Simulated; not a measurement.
# TlPd3: one candidate structure

Aim: relax TlPd3 from this start, A15 type (Pm-3n, No. 223), and see where it ends.

Computed with an electronic-structure code (DFT PBE, scalar-relativistic, plane waves, PAW, unless a step's input says otherwise).

## 1. The system as given

Symmetry: Pm-3n, No. 223, cubic system. The conventional cell has a = 5.135 Å, b = 5.135 Å, c = 5.135 Å, α = 90.00°, β = 90.00°, γ = 90.00°. Around Tl (site symmetry m-3) lie 12 Pd at 2.87 Å. Around Pd (site symmetry -4m2) lie 2 Pd at 2.57 Å and 4 Tl at 2.87 Å.

As a file:

```
CELL_PARAMETERS angstrom
5.13509 0.00000 0.00000
0.00000 5.13509 0.00000
0.00000 0.00000 5.13509
ATOMIC_POSITIONS crystal
Tl 0.00000 0.00000 0.00000
Tl 0.50000 0.50000 0.50000
Pd 0.00000 0.50000 0.25000
Pd 0.00000 0.50000 0.75000
Pd 0.25000 0.00000 0.50000
Pd 0.75000 0.00000 0.50000
Pd 0.50000 0.75000 0.00000
Pd 0.50000 0.25000 0.00000
```

## 2. Probe: one point at the start

Contents of input.yaml:

```yaml
crystal:
  lattice:
    - [5.1350892727, 0.0, 0.0]
    - [0.0, 5.1350892727, 0.0]
    - [0.0, 0.0, 5.1350892727]
  atoms:
    - { symbol: Tl, position: [0.0, 0.0, 0.0] }
    - { symbol: Tl, position: [0.5, 0.5, 0.5] }
    - { symbol: Pd, position: [0.0, 0.5, 0.25] }
    - { symbol: Pd, position: [0.0, 0.5, 0.75] }
    - { symbol: Pd, position: [0.25, 0.0, 0.5] }
    - { symbol: Pd, position: [0.75, 0.0, 0.5] }
    - { symbol: Pd, position: [0.5, 0.75, 0.0] }
    - { symbol: Pd, position: [0.5, 0.25, 0.0] }
basis:
  ecutwfc: 420
kpoints:
  mp_grid: { grid: [4, 4, 4] }
hamiltonian:
  xc: pbe
scf:
  occupations: { method: gaussian, width: 0.1 }
  lower_state_search: "off"
output:
  forces: true
  stress: true
  eigenvalues: true
```

Launch:

```console
$ dft run input.yaml --threads 1 --pin off --max-ram 2560MiB --backend cpu --events-out ev --progress --plain --runs-dir out
```

Output, cut to the lines that bear on the results:

```text
Warning: RAYON_NUM_THREADS=1 ignored (pool sized by the plan → 1); use --threads N
[...]
Pseudopotentials: kind: paw
Pseudopotential: Tl, paw, valence charge 13, recommended cutoff 420 eV (normal), Tl.paw
Pseudopotential: Pd, paw, valence charge 18, recommended cutoff 420 eV (normal), Pd.paw
Functional definition: PBE
[...]
Crystal: 8 atoms, lattice volume = 135.408 Å³
Basis set: ecut = 420 eV, 2601 PW (Γ), exchange–correlation on 72×72×72 points (8 copies of the dense FFT grid, shifted against one another)
Bands: 81, of which v1, the nominal top of the filled ones, is band 67 counted from 1 (66 counted from 0)
Symmetry: 48 space group operations
Space group: Pm-3n (ITA 223), of the structure as read, at distance tolerance 5.1e-5 Å
[...]
Entropy (-TS):   -0.029029 eV (-3.629 meV/atom)
Fermi energy:    17.383200 eV
[...]
--- Forces (eV/Å), atoms counted from 1 ---
  atom   1  Tl     0.00000000    -0.00000000     0.00000000
  atom   2  Tl     0.00000000    -0.00000000     0.00000000
  atom   3  Pd     0.00000000     0.00000000    -0.00000000
  atom   4  Pd     0.00000000     0.00000000     0.00000000
  atom   5  Pd     0.00000000     0.00000000     0.00000000
  atom   6  Pd    -0.00000000    -0.00000000     0.00000000
  atom   7  Pd    -0.00000000     0.00000000     0.00000000
  atom   8  Pd     0.00000000    -0.00000000     0.00000000
[...]
--- Stress (GPa, compression-positive) ---
        4.739723       0.000000       0.000000
        0.000000       4.739723       0.000000
        0.000000       0.000000       4.739723
  P = ⅓ Tr σ = 4.7397 GPa (47.397 kbar)
--- Band table (eV; the first three rows and the last of 10) ---
[...]
```

It took 5 s on 1 thread of Arm Neoverse V2, shared host; peak memory 0.41 GiB.

Read-out: pressure 4.7 GPa, largest force 0.00 eV/Å, gap on this mesh none (metal). Stress or forces are large, so a loose relaxation on a coarse mesh comes first.

[end of part 1 of 3]
